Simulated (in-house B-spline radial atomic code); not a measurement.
**Mt⁶⁺: excited configurations**

How much energy does it take to promote electrons of Mt⁶⁺ to other shells? Each configuration is solved by itself and compared with the reference.

Method: scalar-relativistic (spin-free one-electron X2C) B3LYP, spin-polarised, spherical density, exact exchange averaged over the configuration, Fermi nucleus, basis-set limit. Code: in-house B-spline radial atomic code version 1.

## Step 1: Starting point

- element: meitnerium (Z = 109)
- charge: +6
- electrons: 103
- configuration: [Rn] 5f14 6d3
- Hamiltonian: scalar-relativistic (X2C)
- nucleus: Fermi, rms radius 6.020 fm

The outer shells:

[Rn] 5f14 6d3
```
[Rn] core
5f [↑↓][↑↓][↑↓][↑↓][↑↓][↑↓][↑↓]
6d [↑ ][↑ ][↑ ][  ][  ]
```

Where spins are not typed, each open shell is filled with up spins first.

The configuration is taken from the isoelectronic series, and need not be the lowest at this charge.

## Step 2: The reference configuration

Settings, as recorded:

```ini
Z = 109
electrons = 103.0
configuration = [Rn] 5f14 6d3
hamiltonian = x2c
method = b3lyp
spin_polarised = True
nucleus = fermi
rms_radius = 6.019619753085271
mass_number = 277
atomic_mass = 277.153525
speed_of_light = 137.035999084
exact_exchange = averaged over the configuration
```

Launch:

```sh
$ python run_scf.py task.json out
```

One command runs all members of the session, one after another, from task.json.

The program writes no log. Results of the run, from its result record (rounded, main fields):

```text
status: converged
scf [iteration, energy, orbital gradient]:
  - [1, -43660.2632919, 2.82]
  - [2, -43671.6025144, 0.558]
  - [3, -43676.6686758, 0.14]
  - [4, -43676.8464731, 0.0532]
  - [5, -43676.8661462, 0.0179]
  - [6, -43676.8686176, 0.00138]
  - [7, -43676.8686275, 0.000188]
  - [8, -43676.868628, 4.41e-05]
  - [9, -43676.8686281, 3.53e-06]
  - [10, -43676.8686281, 1.25e-07]
energy [hartree]: {"total": -43676.8686281, "kinetic": 60564.0341338, "nuclear": -119105.832761, "coulomb": 15540.9272187, "exact_exchange": -132.427915117, "xc": -543.569304842}
orbitals [hartree, bohr; first row names the columns]:
  - ["name", "occ", "eps", "<r>", "<r^2>", "<1/r>", "r_max"]
  - ["1s up", 1.0, -6530.5865, 0.0092875, 0.00013039, 215.35, 0.0045188]
  - ["1s down", 1.0, -6530.5869, 0.0092875, 0.00013039, 215.35, 0.0045188]
  - ["2s up", 1.0, -1314.1398, 0.042108, 0.0021821, 53.477, 0.035906]
  - ["2s down", 1.0, -1314.1341, 0.042108, 0.0021821, 53.477, 0.035906]
  - ["2p up", 3.0, -1023.2862, 0.04188, 0.0021787, 31.562, 0.031839]
  - ["2p down", 3.0, -1023.2806, 0.04188, 0.0021787, 31.562, 0.031839]
  - ["3s up", 1.0, -352.16216, 0.11196, 0.014537, 18.029, 0.10444]
  - ["3s down", 1.0, -352.16023, 0.11196, 0.014537, 18.029, 0.10444]
  - ["3p up", 3.0, -273.86754, 0.11981, 0.016805, 12.364, 0.11087]
  - ["3p down", 3.0, -273.86546, 0.11981, 0.016805, 12.364, 0.11087]
  - ["3d up", 5.0, -217.08701, 0.11185, 0.014622, 10.71, 0.092331]
  - ["3d down", 5.0, -217.08269, 0.11185, 0.014622, 10.71, 0.092332]
  - ["4s up", 1.0, -101.19702, 0.2407, 0.065644, 7.4386, 0.23178]
  - ["4s down", 1.0, -101.192, 0.2407, 0.065645, 7.4384, 0.23179]
  - ["4p up", 3.0, -75.627989, 0.26581, 0.080447, 5.5436, 0.25483]
  - ["4p down", 3.0, -75.623478, 0.26581, 0.080446, 5.5435, 0.25484]
  - ["4d up", 5.0, -54.271339, 0.27688, 0.08819, 4.8219, 0.25949]
  - ["4d down", 5.0, -54.265301, 0.27689, 0.08819, 4.8218, 0.2595]
  - ["5s up", 1.0, -27.544686, 0.47986, 0.25776, 3.3316, 0.46422]
  - ["5s down", 1.0, -27.532179, 0.4799, 0.25781, 3.3315, 0.46421]
  - ["5p up", 3.0, -19.041268, 0.54738, 0.33652, 2.5844, 0.52378]
  - ["5p down", 3.0, -19.0297, 0.54746, 0.33659, 2.5838, 0.52384]
  - ["4f up", 7.0, -34.960253, 0.26415, 0.080529, 4.4369, 0.21912]
  - ["4f down", 7.0, -34.955871, 0.26414, 0.080522, 4.437, 0.21912]
  - ["5d up", 5.0, -11.423216, 0.62611, 0.44442, 2.1507, 0.58188]
  - ["5d down", 5.0, -11.411204, 0.62591, 0.44398, 2.1508, 0.58204]
  - ["6s up", 1.0, -6.9433294, 0.99971, 1.1128, 1.4242, 0.93577]
  - ["6s down", 1.0, -6.8933314, 0.99431, 1.1007, 1.4347, 0.93308]
  - ["6p up", 3.0, -4.6766083, 1.2171, 1.6513, 1.0836, 1.1193]
  - ["6p down", 3.0, -4.5857962, 1.2099, 1.6333, 1.0931, 1.1133]
  - ["5f up", 7.0, -4.6607196, 0.77187, 0.69532, 1.684, 0.65504]
  - ["5f down", 7.0, -4.6410501, 0.76779, 0.68688, 1.6909, 0.6546]
  - ["6d up", 3.0, -2.7437244, 1.6001, 2.8666, 0.79623, 1.4312]
sum_r [bohr^k]: {"-1": 1181.913, "1": 46.31594, "2": 40.23669}
```

Wall time 0.81 s (1 thread, shared host).

## Step 3: [Rn] 5f13 6d3 6f1

Settings: those of step 2 with these lines changed.

```diff
@@ -2,3 +2,3 @@
 electrons = 103.0
-configuration = [Rn] 5f14 6d3
+configuration = [Rn] 5f13 6d3 6f1
 hamiltonian = x2c
```

Results of the run:

```text
status: converged
iterations: 10
energy [hartree]: {"total": -43673.5753177, "kinetic": 60562.1233076, "nuclear": -119052.72936, "coulomb": 15492.0144457, "exact_exchange": -132.09667687, "xc": -542.88703401}
orbitals [hartree, bohr; first row names the columns]:
  - ["name", "occ", "eps", "<r>"]
  - ["1s up", 1.0, -6531.0807, 0.0092875]
  - ["1s down", 1.0, -6531.0811, 0.0092875]
  - ["2s up", 1.0, -1314.6532, 0.042108]
  - ["2s down", 1.0, -1314.6465, 0.042108]
  - ["2p up", 3.0, -1023.7996, 0.041881]
  - ["2p down", 3.0, -1023.7928, 0.04188]
  - ["3s up", 1.0, -352.70141, 0.11196]
  - ["3s down", 1.0, -352.6877, 0.11196]
  - ["3p up", 3.0, -274.40735, 0.11981]
  - ["3p down", 3.0, -274.39192, 0.11981]
  - ["3d up", 5.0, -217.62613, 0.11185]
  - ["3d down", 5.0, -217.60915, 0.11185]
  - ["4s up", 1.0, -101.72416, 0.24068]
  - ["4s down", 1.0, -101.71133, 0.24069]
  - ["4p up", 3.0, -76.151716, 0.26579]
  - ["4p down", 3.0, -76.140628, 0.26578]
  - ["4d up", 5.0, -54.794562, 0.27686]
  - ["4d down", 5.0, -54.78079, 0.27684]
  - ["5s up", 1.0, -28.058963, 0.47958]
  - ["5s down", 1.0, -28.012834, 0.47945]
  - ["5p up", 3.0, -19.543758, 0.54659]
  - ["5p down", 3.0, -19.490615, 0.54652]
  - ["4f up", 7.0, -35.489128, 0.26409]
  - ["4f down", 7.0, -35.471152, 0.26413]
  - ["5d up", 5.0, -11.905075, 0.62379]
  - ["5d down", 5.0, -11.844044, 0.62357]
  - ["6s up", 1.0, -7.2974488, 0.98882]
  - ["6s down", 1.0, -7.2189585, 0.98442]
  - ["6p up", 3.0, -4.962199, 1.1955]
  - ["6p down", 3.0, -4.8482309, 1.1896]
  - ["5f up", 7.0, -5.0969095, 0.75958]
  - ["5f down", 6.0, -5.0409582, 0.75673]
  - ["6d up", 3.0, -2.943769, 1.5509]
  - ["6f up", 1.0, -1.5183214, 2.4035]
sum_r [bohr^k]: {"-1": 1181.428, "1": 47.47482, "2": 44.76411}
energy_minus_base [hartree]: 3.29331041
```

Wall time 0.7 s (1 thread, shared host).

energy_minus_base is the energy less that of the reference run.

## Step 4: Run with [Xe] 4f14 5d9 5f14 6s2 6p6 6d3 7s1

Settings: those of step 3 with these lines changed.

```diff
@@ -2,3 +2,3 @@
 electrons = 103.0
-configuration = [Rn] 5f13 6d3 6f1
+configuration = [Xe] 4f14 5d9 5f14 6s2 6p6 6d3 7s1
 hamiltonian = x2c
```

Results of the run:

```text
status: converged
iterations: 10
energy [hartree]: {"total": -43667.8936634, "kinetic": 60557.4973278, "nuclear": -119038.04478, "coulomb": 15487.3705792, "exact_exchange": -131.968240377, "xc": -542.74854979}
orbitals [hartree, bohr; first row names the columns]:
  - ["name", "occ", "eps", "<r>"]
  - ["1s up", 1.0, -6531.2368, 0.0092876]
  - ["1s down", 1.0, -6531.2336, 0.0092876]
  - ["2s up", 1.0, -1314.8087, 0.042108]
  - ["2s down", 1.0, -1314.7861, 0.042107]
  - ["2p up", 3.0, -1023.9549, 0.04188]
  - ["2p down", 3.0, -1023.9332, 0.041879]
  - ["3s up", 1.0, -352.78046, 0.11196]
  - ["3s down", 1.0, -352.76932, 0.11196]
  - ["3p up", 3.0, -274.48315, 0.1198]
  - ["3p down", 3.0, -274.4719, 0.1198]
  - ["3d up", 5.0, -217.7101, 0.11184]
  - ["3d down", 5.0, -217.6912, 0.11185]
  - ["4s up", 1.0, -101.79316, 0.24067]
  - ["4s down", 1.0, -101.76965, 0.24068]
  - ["4p up", 3.0, -76.21837, 0.26577]
  - ["4p down", 3.0, -76.198004, 0.26577]
  - ["4d up", 5.0, -54.861008, 0.27682]
  - ["4d down", 5.0, -54.835073, 0.27687]
  - ["5s up", 1.0, -28.100223, 0.47925]
  - ["5s down", 1.0, -28.026308, 0.47911]
  - ["5p up", 3.0, -19.571051, 0.54601]
  - ["5p down", 3.0, -19.485169, 0.54604]
  - ["4f up", 7.0, -35.548472, 0.26406]
  - ["4f down", 7.0, -35.528133, 0.26401]
  - ["5d up", 5.0, -11.917846, 0.6226]
  - ["5d down", 4.0, -11.851711, 0.6227]
  - ["5f up", 7.0, -5.0894984, 0.75638]
  - ["5f down", 7.0, -5.0200977, 0.7549]
  - ["6s up", 1.0, -7.2681023, 0.98664]
  - ["6s down", 1.0, -7.1893861, 0.98331]
  - ["6p up", 3.0, -4.9242652, 1.1961]
  - ["6p down", 3.0, -4.8135145, 1.1884]
  - ["6d up", 3.0, -2.9078862, 1.5548]
  - ["7s up", 1.0, -2.6135855, 2.039]
sum_r [bohr^k]: {"-1": 1181.302, "1": 47.20007, "2": 43.0566}
energy_minus_base [hartree]: 8.97496464
```

It took 0.69 s on 1 thread, shared host.

## Step 5: Run with [Rn] 5f14 6d2 7s1

Settings: those of step 4 with these lines changed.

```diff
@@ -2,3 +2,3 @@
 electrons = 103.0
-configuration = [Xe] 4f14 5d9 5f14 6s2 6p6 6d3 7s1
+configuration = [Rn] 5f14 6d2 7s1
 hamiltonian = x2c
```

Results of the run:

```text
status: converged
iterations: 10
energy [hartree]: {"total": -43676.638733, "kinetic": 60565.5082629, "nuclear": -119096.138962, "coulomb": 15529.7849036, "exact_exchange": -132.379816119, "xc": -543.413121029}
orbitals [hartree, bohr; first row names the columns]:
  - ["name", "occ", "eps", "<r>"]
  - ["1s up", 1.0, -6530.6929, 0.0092875]
  - ["1s down", 1.0, -6530.6902, 0.0092876]
  - ["2s up", 1.0, -1314.2545, 0.042108]
  - ["2s down", 1.0, -1314.249, 0.042108]
  - ["2p up", 3.0, -1023.4006, 0.04188]
  - ["2p down", 3.0, -1023.396, 0.04188]
  - ["3s up", 1.0, -352.27537, 0.11196]
  - ["3s down", 1.0, -352.27264, 0.11196]
  - ["3p up", 3.0, -273.98002, 0.11981]
  - ["3p down", 3.0, -273.9778, 0.11981]
  - ["3d up", 5.0, -217.19968, 0.11185]
  - ["3d down", 5.0, -217.19608, 0.11185]
  - ["4s up", 1.0, -101.30826, 0.2407]
  - ["4s down", 1.0, -101.3029, 0.2407]
  - ["4p up", 3.0, -75.738458, 0.26581]
  - ["4p down", 3.0, -75.734085, 0.26581]
  - ["4d up", 5.0, -54.381337, 0.27688]
  - ["4d down", 5.0, -54.376009, 0.27688]
  - ["5s up", 1.0, -27.653416, 0.47983]
  - ["5s down", 1.0, -27.64161, 0.47988]
  - ["5p up", 3.0, -19.14864, 0.54742]
  - ["5p down", 3.0, -19.138451, 0.54743]
  - ["4f up", 7.0, -35.070452, 0.26414]
  - ["4f down", 7.0, -35.066429, 0.26414]
  - ["5d up", 5.0, -11.530382, 0.62608]
  - ["5d down", 5.0, -11.519511, 0.62588]
  - ["6s up", 1.0, -7.043179, 0.99654]
  - ["6s down", 1.0, -7.0002793, 0.99323]
  - ["6p up", 3.0, -4.7559967, 1.2131]
  - ["6p down", 3.0, -4.6846414, 1.2051]
  - ["5f up", 7.0, -4.7650995, 0.77019]
  - ["5f down", 7.0, -4.7484351, 0.76712]
  - ["6d up", 2.0, -2.8111632, 1.5902]
  - ["7s up", 1.0, -2.5598899, 2.0714]
sum_r [bohr^k]: {"-1": 1181.831, "1": 46.7198, "2": 41.91447}
energy_minus_base [hartree]: 0.229895137
```

Wall time 0.64 s (1 thread, shared host).

## Step 6: [Rn] 5f13 6d3 7p1

Settings: those of step 5 with these lines changed.

```diff
@@ -2,3 +2,3 @@
 electrons = 103.0
-configuration = [Rn] 5f14 6d2 7s1
+configuration = [Rn] 5f13 6d3 7p1
 hamiltonian = x2c
```

Results of the run:

```text
status: converged
iterations: 10
energy [hartree]: {"total": -43674.0587877, "kinetic": 60562.9954191, "nuclear": -119053.014037, "coulomb": 15490.9294547, "exact_exchange": -132.094371762, "xc": -542.875253093}
orbitals [hartree, bohr; first row names the columns]:
  - ["name", "occ", "eps", "<r>"]
  - ["1s up", 1.0, -6531.08, 0.0092876]
  - ["1s down", 1.0, -6531.0793, 0.0092876]
  - ["2s up", 1.0, -1314.659, 0.042108]
  - ["2s down", 1.0, -1314.6518, 0.042108]
  - ["2p up", 3.0, -1023.8056, 0.041881]
  - ["2p down", 3.0, -1023.7979, 0.041881]
  - ["3s up", 1.0, -352.71244, 0.11196]
  - ["3s down", 1.0, -352.6989, 0.11196]
  - ["3p up", 3.0, -274.41847, 0.11981]
  - ["3p down", 3.0, -274.40322, 0.11981]
  - ["3d up", 5.0, -217.63709, 0.11185]
  - ["3d down", 5.0, -217.62047, 0.11185]
  - ["4s up", 1.0, -101.73581, 0.24068]
  - ["4s down", 1.0, -101.72237, 0.24069]
  - ["4p up", 3.0, -76.163341, 0.26579]
  - ["4p down", 3.0, -76.151542, 0.26578]
  - ["4d up", 5.0, -54.80596, 0.27686]
  - ["4d down", 5.0, -54.791784, 0.27684]
  - ["5s up", 1.0, -28.070431, 0.47957]
  - ["5s down", 1.0, -28.024136, 0.47945]
  - ["5p up", 3.0, -19.554607, 0.54658]
  - ["5p down", 3.0, -19.501617, 0.5465]
  - ["4f up", 7.0, -35.500567, 0.26409]
  - ["4f down", 7.0, -35.482753, 0.26413]
  - ["5d up", 5.0, -11.915482, 0.62385]
  - ["5d down", 5.0, -11.854597, 0.62355]
  - ["6s up", 1.0, -7.3127275, 0.98847]
  - ["6s down", 1.0, -7.229892, 0.98473]
  - ["6p up", 3.0, -4.9756195, 1.1946]
  - ["6p down", 3.0, -4.8613903, 1.19]
  - ["5f up", 7.0, -5.1077571, 0.7597]
  - ["5f down", 6.0, -5.0515476, 0.75684]
  - ["6d up", 3.0, -2.9525695, 1.5507]
  - ["7p up", 1.0, -2.0093191, 2.4688]
sum_r [bohr^k]: {"-1": 1181.43, "1": 47.53965, "2": 45.02212}
energy_minus_base [hartree]: 2.80984043
```

Wall time 0.73 s (1 thread, shared host).

## Step 7: Configuration [Xe] 4f14 5d9 5f14 6s2 6p6 6d3 6f1

Settings: those of step 6 with these lines changed.

```diff
@@ -2,3 +2,3 @@
 electrons = 103.0
-configuration = [Rn] 5f13 6d3 7p1
+configuration = [Xe] 4f14 5d9 5f14 6s2 6p6 6d3 6f1
 hamiltonian = x2c
```

Results of the run:

```text
status: converged
iterations: 10
energy [hartree]: {"total": -43666.7781488, "kinetic": 60554.6983835, "nuclear": -119028.347424, "coulomb": 15481.4456327, "exact_exchange": -131.909985086, "xc": -542.664756215}
orbitals [hartree, bohr; first row names the columns]:
  - ["name", "occ", "eps", "<r>"]
  - ["1s up", 1.0, -6531.3091, 0.0092876]
  - ["1s down", 1.0, -6531.3091, 0.0092875]
  - ["2s up", 1.0, -1314.8715, 0.042108]
  - ["2s down", 1.0, -1314.8504, 0.042107]
  - ["2p up", 3.0, -1024.018, 0.04188]
  - ["2p down", 3.0, -1023.997, 0.041879]
  - ["3s up", 1.0, -352.83779, 0.11196]
  - ["3s down", 1.0, -352.82726, 0.11196]
  - ["3p up", 3.0, -274.541, 0.1198]
  - ["3p down", 3.0, -274.5296, 0.1198]
  - ["3d up", 5.0, -217.76802, 0.11184]
  - ["3d down", 5.0, -217.74885, 0.11185]
  - ["4s up", 1.0, -101.84979, 0.24067]
  - ["4s down", 1.0, -101.82778, 0.24068]
  - ["4p up", 3.0, -76.275686, 0.26577]
  - ["4p down", 3.0, -76.256216, 0.26577]
  - ["4d up", 5.0, -54.91842, 0.27682]
  - ["4d down", 5.0, -54.893179, 0.27687]
  - ["5s up", 1.0, -28.156278, 0.47928]
  - ["5s down", 1.0, -28.083646, 0.47911]
  - ["5p up", 3.0, -19.628411, 0.54598]
  - ["5p down", 3.0, -19.542663, 0.54604]
  - ["4f up", 7.0, -35.60587, 0.26406]
  - ["4f down", 7.0, -35.585635, 0.26401]
  - ["5d up", 5.0, -11.974916, 0.62251]
  - ["5d down", 4.0, -11.909324, 0.62268]
  - ["5f up", 7.0, -5.1454335, 0.75591]
  - ["5f down", 7.0, -5.0767444, 0.75453]
  - ["6s up", 1.0, -7.3163954, 0.98692]
  - ["6s down", 1.0, -7.2438626, 0.98275]
  - ["6p up", 3.0, -4.9718562, 1.1933]
  - ["6p down", 3.0, -4.8639504, 1.1871]
  - ["6d up", 3.0, -2.9479909, 1.5482]
  - ["6f up", 1.0, -1.5202688, 2.3988]
sum_r [bohr^k]: {"-1": 1181.206, "1": 47.52085, "2": 44.795}
energy_minus_base [hartree]: 10.0904793
```

Run time: 0.7 s. Hardware: 1 thread, shared host.

## Step 8: Configuration [Xe] 4f13 5d10 5f14 6s2 6p6 6d4

Settings: those of step 7 with these lines changed.

```diff
@@ -2,3 +2,3 @@
 electrons = 103.0
-configuration = [Xe] 4f14 5d9 5f14 6s2 6p6 6d3 6f1
+configuration = [Xe] 4f13 5d10 5f14 6s2 6p6 6d4
 hamiltonian = x2c
```

Results of the run:

```text
status: converged
iterations: 10
energy [hartree]: {"total": -43644.3440497, "kinetic": 60537.7758518, "nuclear": -118944.97818, "coulomb": 15436.2370843, "exact_exchange": -131.603271416, "xc": -541.77553407}
orbitals [hartree, bohr; first row names the columns]:
  - ["name", "occ", "eps", "<r>"]
  - ["1s up", 1.0, -6532.0942, 0.0092876]
  - ["1s down", 1.0, -6532.0946, 0.0092876]
  - ["2s up", 1.0, -1315.7401, 0.04211]
  - ["2s down", 1.0, -1315.7292, 0.042109]
  - ["2p up", 3.0, -1024.8864, 0.041883]
  - ["2p down", 3.0, -1024.8751, 0.041882]
  - ["3s up", 1.0, -353.89312, 0.11196]
  - ["3s down", 1.0, -353.82749, 0.11195]
  - ["3p up", 3.0, -275.59555, 0.1198]
  - ["3p down", 3.0, -275.51773, 0.11978]
  - ["3d up", 5.0, -218.81327, 0.11185]
  - ["3d down", 5.0, -218.73729, 0.11182]
  - ["4s up", 1.0, -102.63197, 0.2402]
  - ["4s down", 1.0, -102.52129, 0.24023]
  - ["4p up", 3.0, -76.961664, 0.26499]
  - ["4p down", 3.0, -76.858339, 0.26505]
  - ["4d up", 5.0, -55.565046, 0.27562]
  - ["4d down", 5.0, -55.452821, 0.27573]
  - ["5s up", 1.0, -28.239908, 0.47671]
  - ["5s down", 1.0, -28.194496, 0.47698]
  - ["5p up", 3.0, -19.622404, 0.54274]
  - ["5p down", 3.0, -19.586924, 0.54311]
  - ["4f up", 7.0, -36.33911, 0.26221]
  - ["4f down", 6.0, -36.235882, 0.26269]
  - ["5d up", 5.0, -11.910787, 0.61812]
  - ["5d down", 5.0, -11.879062, 0.61826]
  - ["5f up", 7.0, -5.0391433, 0.7491]
  - ["5f down", 7.0, -5.0010183, 0.74535]
  - ["6s up", 1.0, -7.1794505, 0.98701]
  - ["6s down", 1.0, -7.1055804, 0.98077]
  - ["6p up", 3.0, -4.8517083, 1.1969]
  - ["6p down", 3.0, -4.7268251, 1.189]
  - ["6d up", 4.0, -2.8446994, 1.5598]
sum_r [bohr^k]: {"-1": 1180.446, "1": 46.87293, "2": 41.30181}
energy_minus_base [hartree]: 32.5245784
```

It took 0.64 s on 1 thread, shared host.

## Step 9: Energies above the reference

| net move | configuration | 2|M_S|+1 | energy above the reference (eV) | largest <r> (bohr) |
| --- | --- | --- | --- | --- |
| 6d → 7s | [Rn] 5f14 6d2 7s1 | 4 | 6.256 | 2.07 |
| 5f → 7p | [Rn] 5f13 6d3 7p1 | 6 | 76.460 | 2.47 |
| 5f → 6f | [Rn] 5f13 6d3 6f1 | 6 | 89.616 | 2.40 |
| 5d → 7s | [Xe] 4f14 5d9 5f14 6s2 6p6 6d3 7s1 | 6 | 244.22 | 2.04 |
| 5d → 6f | [Xe] 4f14 5d9 5f14 6s2 6p6 6d3 6f1 | 6 | 274.58 | 2.40 |
| 4f → 6d | [Xe] 4f13 5d10 5f14 6s2 6p6 6d4 | 6 | 885.04 | 1.56 |

At the bottom stands 6d → 7s (6.256 eV), at the top 4f → 6d (885.04 eV). 3 of them lie more than 60 % above minus the reference's highest level (74.661 eV), in the range where a state can decay by emitting an electron. The reference has 2|M_S|+1 = 4; 5 of the configurations differ from it in spin. These are spherical averages at the typed spins, not spectroscopic levels.
